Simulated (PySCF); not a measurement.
# C₆H₃ClO₂: runs on many settings, part 2 of 2

PySCF 2.14.0. Atoms count from 0.

**6. Spin-spin couplings: PW91/pcSseg-0**

The job: settings as JSON, then the geometry in Å.

```
{"job": {"kind": "j", "xc": "PW91", "basis": "pcSseg-0"}, "charge": 0, "multiplicity": 1}
O     -2.719589    -0.059361    -0.008699
C     -1.511354    -0.044849    -0.004512
C     -0.698582    -1.268504    -0.024774
C      0.640901    -1.233673    -0.024705
C      1.353528     0.023693    -0.001054
Cl     3.068926    -0.064725    -0.001413
C      0.715900     1.209066     0.020271
C     -0.742885     1.290780     0.020593
O     -1.342107     2.341906     0.040344
H     -1.243271    -2.201324    -0.040627
H      1.228008    -2.140114    -0.040212
H      1.251722     2.146420     0.038760
```

Method: PW91/pcSseg-0 indirect spin-spin coupling, non-relativistic, gas phase.

Log:

```text
coarse grid: 12176 points
cycle   1  E = -839.2693748906  dE =  1.624e+00  |g| = 1.159e+00  |ddm| = 4.588e+00
cycle   2  E = -832.8811934822  dE =  6.388e+00  |g| = 4.645e+00  |ddm| = 8.415e+00
cycle   3  E = -839.3282419070  dE = -6.447e+00  |g| = 8.258e-01  |ddm| = 8.066e+00
cycle   4  E = -839.4791102840  dE = -1.509e-01  |g| = 5.092e-01  |ddm| = 1.906e+00
cycle   5  E = -839.5324306950  dE = -5.332e-02  |g| = 3.296e-01  |ddm| = 9.156e-01
cycle   6  E = -839.5551451452  dE = -2.271e-02  |g| = 1.096e-01  |ddm| = 4.384e-01
cycle   7  E = -839.5564646158  dE = -1.319e-03  |g| = 8.280e-02  |ddm| = 1.964e-01
cycle   8  E = -839.5581657932  dE = -1.701e-03  |g| = 1.118e-02  |ddm| = 1.091e-01
cycle   9  E = -839.5581940840  dE = -2.829e-05  |g| = 3.776e-03  |ddm| = 2.034e-02
cycle  10  E = -839.5581976967  dE = -3.613e-06  |g| = 1.528e-03  |ddm| = 7.874e-03
final grid: 117528 points
cycle  11  E = -839.5299152680  dE = -3.729e-05  |g| = 6.165e-03  |ddm| = 3.908e-02
cycle  12  E = -839.5298514259  dE =  6.384e-05  |g| = 1.793e-02  |ddm| = 2.611e-02
cycle  13  E = -839.5299228315  dE = -7.141e-05  |g| = 2.750e-03  |ddm| = 2.237e-02
cycle  14  E = -839.5299241257  dE = -1.294e-06  |g| = 1.174e-03  |ddm| = 4.268e-03
cycle  15  E = -839.5299245145  dE = -3.889e-07  |g| = 3.880e-04  |ddm| = 2.016e-03
cycle  16  E = -839.5299245447  dE = -3.017e-08  |g| = 1.773e-04  |ddm| = 5.929e-04
cycle  17  E = -839.5299245506  dE = -5.890e-09  |g| = 6.029e-05  |ddm| = 2.450e-04
cycle  18  E = -839.5299245515  dE = -9.543e-10  |g| = 4.904e-06  |ddm| = 9.073e-05
converged SCF energy = -839.5299245515

Indirect spin-spin couplings (Hz)
  i      j    bonds     total        FC       PSO       DSO        SD
  0 O    9 H    3     -2.573    -1.856    -0.731     0.014         -
  0 O   10 H    4      1.006     0.915    -0.102     0.193         -
  0 O   11 H    4      0.291     0.084     0.003     0.205         -
  1 C    9 H    2     -2.168    -1.830    -0.301    -0.037         -
  1 C   10 H    3     10.206    10.402     0.131    -0.328         -
  1 C   11 H    3      4.098     4.269     0.125    -0.296         -
  2 C    9 H    1    178.251   177.332    -0.111     1.031         -
  2 C   10 H    2     -7.208    -5.452    -1.440    -0.317         -
  2 C   11 H    4     -3.331    -2.823    -0.141    -0.367         -
  3 C    9 H    2     -5.776    -3.947    -1.505    -0.325         -
  3 C   10 H    1    180.036   178.717     0.240     1.078         -
  3 C   11 H    3      8.196     8.557     0.066    -0.426         -
  4 C    9 H    3     16.857    17.111     0.106    -0.359         -
  4 C   10 H    2     -5.641    -5.232    -0.389    -0.020         -
  4 C   11 H    2    -10.278    -8.900    -1.220    -0.157         -
  6 C    9 H    4     -2.998    -2.473    -0.163    -0.362         -
  6 C   10 H    3      5.723     6.036     0.123    -0.437         -
  6 C   11 H    1    178.034   176.668     0.210     1.157         -
  7 C    9 H    3      5.049     5.242     0.117    -0.309         -
  7 C   10 H    4     -1.523    -1.358     0.110    -0.275         -
  7 C   11 H    2     -3.609    -3.174    -0.430    -0.005         -
  8 O    9 H    4      0.394     0.209    -0.025     0.210         -
  8 O   10 H    5     -0.261    -0.511     0.051     0.199         -
  8 O   11 H    3     -2.350    -2.003    -0.346    -0.002         -
  9 H   10 H    3      7.360     7.735    -0.121    -0.253         -
  9 H   11 H    5     -0.531     0.525     0.654    -1.709         -
 10 H   11 H    4      0.565     1.660     0.727    -1.822         -
```

It took 12 s on 1 thread of Arm Neoverse V1, shared host; peak memory 0.56 GiB.

This basis has no tight s functions, so the Fermi-contact terms are rough.

Key values: J(C3,H10) 180.0 Hz, J(C2,H9) 178.3 Hz, J(C6,H11) 178.0 Hz.

**7. Side by side: spin-spin couplings**

Couplings (Hz), with basis size and wall time:

| run | C6–H11 | C3–H10 | C2–H9 | C4–H9 | C1–H10 | H9–H10 | C3–H11 | functions | time |
| --- | --- | --- | --- | --- | --- | --- | --- | --- | --- |
| BP86/aug-cc-pVDZ | 173.3 | 167.7 | 167.3 | 13.5 | 7.8 | 7.1 | 6.9 | 238 | 57 s |
| PW91/pcSseg-0 | 178.0 | 180.0 | 178.3 | 16.9 | 10.2 | 7.4 | 8.2 | 91 | 12 s |

**8. Run by run: electronic excitations**

Excitations and ground-state properties, with basis size and wall time:

| run | lowest singlet (eV) | brightest (eV) | f | gap (eV) | α (Å³) | μ (D) | functions | time |
| --- | --- | --- | --- | --- | --- | --- | --- | --- |
| PBE0/3-21G | 1.80 | 7.96 | 0.429 | 3.55 | 9.78 | 3.67 | 91 | 10 s |
| B97-2/def2-SVPD | 1.79 | 7.13 | 0.395 | 3.24 | 13.41 | 4.72 | 217 | 55 s |

**9. What came out**

This closing draws on all 2 parts.

| quantity | value |
| --- | --- |
| largest coupling of the table (BP86/aug-cc-pVDZ) | ¹J(C,H) C6–H11, 173.3 Hz |
| lowest singlet (PBE0/3-21G) | 1.80 eV (690 nm), f = 0.000 |
| brightest single state of those computed | state 18, 7.96 eV, f = 0.429 |
| lowest triplet | 1.27 eV |
| ¹³C shifts against TMS (PW91/pcSseg-1, dichloromethane) | 185.6, 181.7, 166.8, 147.9, 133.9, 133.7 ppm |
| ¹H shifts against TMS (PW91/pcSseg-1, dichloromethane) | 7.18, 6.44, 6.15 ppm |
| shieldings of O, Cl (PW91/pcSseg-1, dichloromethane) | O0 -389.2, O8 -364.0, Cl5 588.9 ppm |
| range of J(C6,H11), mean over like pairs | 173.3 to 178.0 Hz |
| range of the lowest singlet | 1.79 to 1.80 eV |

Single values in the summary come from the first run of each kind that ended normally (BP86/aug-cc-pVDZ; PBE0/3-21G; PW91/pcSseg-1), which need not be the best level. In the run at BP86/aug-cc-pVDZ, the largest coupling of the table is C6–H11, 173.3 Hz, of which the Fermi-contact term gives 172.4 Hz. The first singlet state (HOMO→LUMO 0.98) lies at 1.80 eV and is dark; of the 25 states computed, the strongest absorption comes from state 18 at 7.96 eV. The lowest triplet lies 0.53 eV below the lowest singlet. States above −ε(HOMO) lie where TDDFT describes them poorly and they hang on the basis; the brightest is among them. The basis of PBE0/3-21G has no diffuse functions, so Rydberg states are missing and the high states are unreliable. H10 (hydrogen on a β carbon of a C=C–C=O unit) lies farthest downfield among hydrogen, at 7.18 ppm; olefinic region. At PW91/pcSseg-1: Shielding is most anisotropic at O0 (span 1573 ppm, paramagnetic term -787 ppm). The coupling C6–H11, as a mean over pairs of its kind, runs from 173.3 Hz (BP86/aug-cc-pVDZ) to 178.0 Hz (PW91/pcSseg-0). Couplings from bases without tight functions are rough.
